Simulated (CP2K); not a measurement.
# InPH6O3 (SMILES [OH][In-]([OH])([OH])[PH3+]), run twice

Aim: a single-point energy of InPH6O3 at PM3.

Program for the calculation: CP2K 2026.2.

6 further runs of the same task are left out: 2 that didn't finish, 4 set aside as unsound or not needed.

## 1. Starting point

The species is InPH6O3 (11 atoms), meant as a singlet with charge 0. SMILES: `[OH][In-]([OH])([OH])[PH3+]`. The shape comes from a force field and isn't a relaxed structure. This is one conformer, not always the lowest.

Bond lengths: O1–In2 1.967 Å, In2–O3 1.981 Å, In2–O4 1.972 Å, In2–P5 2.497 Å, O1–H6 1.057 Å, O3–H7 1.015 Å, O4–H8 1.015 Å, P5–H9 1.430 Å, P5–H10 1.402 Å, P5–H11 1.381 Å. Some angles: O1–In2–O3 108.3°, O1–In2–O4 111.1°, O1–In2–P5 111.0°, O3–In2–O4 107.9°, O3–In2–P5 109.3°, O4–In2–P5 109.2°, In2–O1–H6 105.0°, In2–O3–H7 107.7°, In2–O4–H8 103.5°, In2–P5–H9 107.0°.

## 2. Try one

mol.inp

```
&FORCE_EVAL
 METHOD Quickstep
 &DFT
  ! Quickstep
  &QS
   METHOD PM3
   EPS_DEFAULT 1.0E-10
   &SE
    &COULOMB
     CUTOFF [angstrom] 50
     RC_RANGE [angstrom] 0
    &END COULOMB
    &EXCHANGE
     CUTOFF [angstrom] 50
     RC_RANGE [angstrom] 0
    &END EXCHANGE
   &END SE
  &END QS
  &POISSON
   PERIODIC NONE
   POISSON_SOLVER ANALYTIC
  &END POISSON
  &SCF
   SCF_GUESS ATOMIC
   EPS_SCF 1.0E-07
   MAX_SCF 40
   &OT
    MINIMIZER DIIS
    PRECONDITIONER FULL_ALL
   &END OT
   &OUTER_SCF
    EPS_SCF 1.0E-07
    MAX_SCF 8
   &END OUTER_SCF
  &END SCF
  ! extra output
  &PRINT
   &MOMENTS
    PERIODIC F
    REFERENCE COM
    MAX_MOMENT 1
   &END MOMENTS
   &MO_CUBES
    NLUMO 3
    NHOMO -1
    WRITE_CUBE F
   &END MO_CUBES
   &HIRSHFELD OFF
   &END HIRSHFELD
  &END PRINT
 &END DFT
 &SUBSYS
  &CELL
   ABC [Ang] 16.3 16.2 16.4
   PERIODIC NONE
  &END CELL
  &COORD
   UNIT bohr
   O     -2.1423825     1.2980529     3.7966488
   In     0.0049133    -0.6716087     1.4875924
   O      3.4196484    -0.9323909     2.9980505
   O     -1.3182729    -4.1264060     1.0469083
   P      0.3165291     1.4212630    -2.7291425
   H     -3.4587657     2.2264753     2.6142471
   H      4.6957804    -0.8785337     1.5671499
   H     -2.4934936    -3.9676690    -0.4597704
   H     -1.0727975     3.7325870    -2.5671929
   H      2.8670925     1.9692836    -3.1902356
   H     -0.6948523    -0.1785791    -4.5251382
  &END COORD
  &TOPOLOGY
   &CENTER_COORDINATES
   &END CENTER_COORDINATES
  &END TOPOLOGY
 &END SUBSYS
&END FORCE_EVAL

&GLOBAL
 PROJECT_NAME mol
 RUN_TYPE ENERGY
 PRINT_LEVEL MEDIUM
&END GLOBAL
```

The run is started by

```bash
$ OMP_NUM_THREADS=1 cp2k.psmp -i mol.inp > mol.out 2>&1
```

The log of the run:

```text
*******************************************************************************
 *   ___                                                                       *
 *  /   \                                                                      *
 * [ABORT]                                                                     *
 *  \___/                            Unknown unit: Ang                         *
 *    |                                                                        *
 *  O/|                                                                        *
 * /| |                                                                        *
 * / \                                                   common/cp_units.F:384 *
 *******************************************************************************

 ===== Routine Calling Stack =====

            6 val_create_parsing
            5 section_vals_parse
            4 section_vals_parse
            3 section_vals_parse
            2 section_vals_parse
            1 read_input
```

Wall time 0.97 s (1 thread of Intel Xeon Platinum 8375C at 2.90GHz (Ice Lake), shared host); peak memory 0.16 GiB.

## 3. Diagnosis

The input was rejected.

The log says `\___/                            Unknown unit: Ang`. Cause: the input holds a word that the program doesn't know.

## 4. The mended input

qs.inp

```
&GLOBAL
  PROJECT_NAME qs
  RUN_TYPE ENERGY
  PRINT_LEVEL MEDIUM
&END GLOBAL

&FORCE_EVAL
  METHOD Quickstep
  &DFT
    &QS
      METHOD PM3
      EPS_DEFAULT 1.0E-10
      &SE
        &COULOMB
          CUTOFF [angstrom] 50
          RC_RANGE [angstrom] 0
        &END COULOMB
        &EXCHANGE
          CUTOFF [angstrom] 50
          RC_RANGE [angstrom] 0
        &END EXCHANGE
      &END SE
    &END QS
    &POISSON
      PERIODIC NONE
      POISSON_SOLVER ANALYTIC
    &END POISSON
    &SCF
      SCF_GUESS ATOMIC
      EPS_SCF 1.0E-07
      MAX_SCF 40
      &OT
        MINIMIZER DIIS
        PRECONDITIONER FULL_ALL
      &END OT
      &OUTER_SCF
        EPS_SCF 1.0E-07
        MAX_SCF 8
      &END OUTER_SCF
    &END SCF
    &PRINT
      &MOMENTS
        PERIODIC F
        REFERENCE COM
        MAX_MOMENT 1
      &END MOMENTS
      &MO_CUBES
        NLUMO 3
        NHOMO -1
        WRITE_CUBE F
      &END MO_CUBES
      &HIRSHFELD OFF
      &END HIRSHFELD
    &END PRINT
  &END DFT
  &SUBSYS
    &CELL
      ABC 16.3 16.2 16.4
      PERIODIC NONE
    &END CELL
    &COORD
      UNIT bohr
      O     -2.1423825     1.2980529     3.7966488
      In     0.0049133    -0.6716087     1.4875924
      O      3.4196484    -0.9323909     2.9980505
      O     -1.3182729    -4.1264060     1.0469083
      P      0.3165291     1.4212630    -2.7291425
      H     -3.4587657     2.2264753     2.6142471
      H      4.6957804    -0.8785337     1.5671499
      H     -2.4934936    -3.9676690    -0.4597704
      H     -1.0727975     3.7325870    -2.5671929
      H      2.8670925     1.9692836    -3.1902356
      H     -0.6948523    -0.1785791    -4.5251382
    &END COORD
    &TOPOLOGY
      &CENTER_COORDINATES
      &END CENTER_COORDINATES
    &END TOPOLOGY
  &END SUBSYS
&END FORCE_EVAL
```

The run is started by

```bash
$ OMP_NUM_THREADS=1 cp2k.psmp -i qs.inp > qs.out 2>&1
```

The log of the run:

```text
CP2K| version string:                                       CP2K version 2026.2
[...]
 GLOBAL| Method name                                                        CP2K
[...]
 GLOBAL| Run type                                                         ENERGY
[...]
                             - Atoms:                                         11
[...]
                             - Spherical basis functions:                     26
[...]
 Number of electrons:                                                         32
[...]
     1 OT DIIS     0.15E+00    0.0     0.41383864       -36.7397751117 -3.67E+01
[...]
    15 OT DIIS     0.15E+00    0.0     0.00000008       -42.1719385140 -1.32E-11
  *** SCF run converged in    15 steps ***
  Core-core repulsion energy [eV]:                           2013.85682440414735
  Core Hamiltonian energy [eV]:                             -1831.80255470664110
  Two-electron integral energy [eV]:                        -2659.22215315376206
  Electronic energy [eV]:                                   -3161.41363128352214
  Total energy [eV]:                                        -1147.55680687937456
  Atomic reference energy [eV]:                              1143.49721516407681
  Heat of formation [kcal/mol]:                               -93.61641634581588
[...]
 SE_DIPOLE| Moment [Debye]          0.12447734      -5.08227689      11.19655946
 SE_DIPOLE| Derivative [a.u.]       0.00000000       0.00000000       0.00000000
 *** WARNING in qs_scf_post_se.F:140 :: Printing of MO cube files not ***
 *** implemented for Semi-Empirical method.                           ***
 ENERGY| Total FORCE_EVAL ( QS ) energy [hartree]            -42.171938513993766
[...]
```

It took 2 s on 1 thread of Intel Xeon Platinum 8375C at 2.90GHz (Ice Lake), shared host; peak memory 0.18 GiB.

## 5. Results

Level: PM3.

| quantity | value |
| --- | --- |
| total energy | -42.17194 Eh |
| dipole moment | 12.30 D |
| heat of formation | -93.6 kcal/mol |
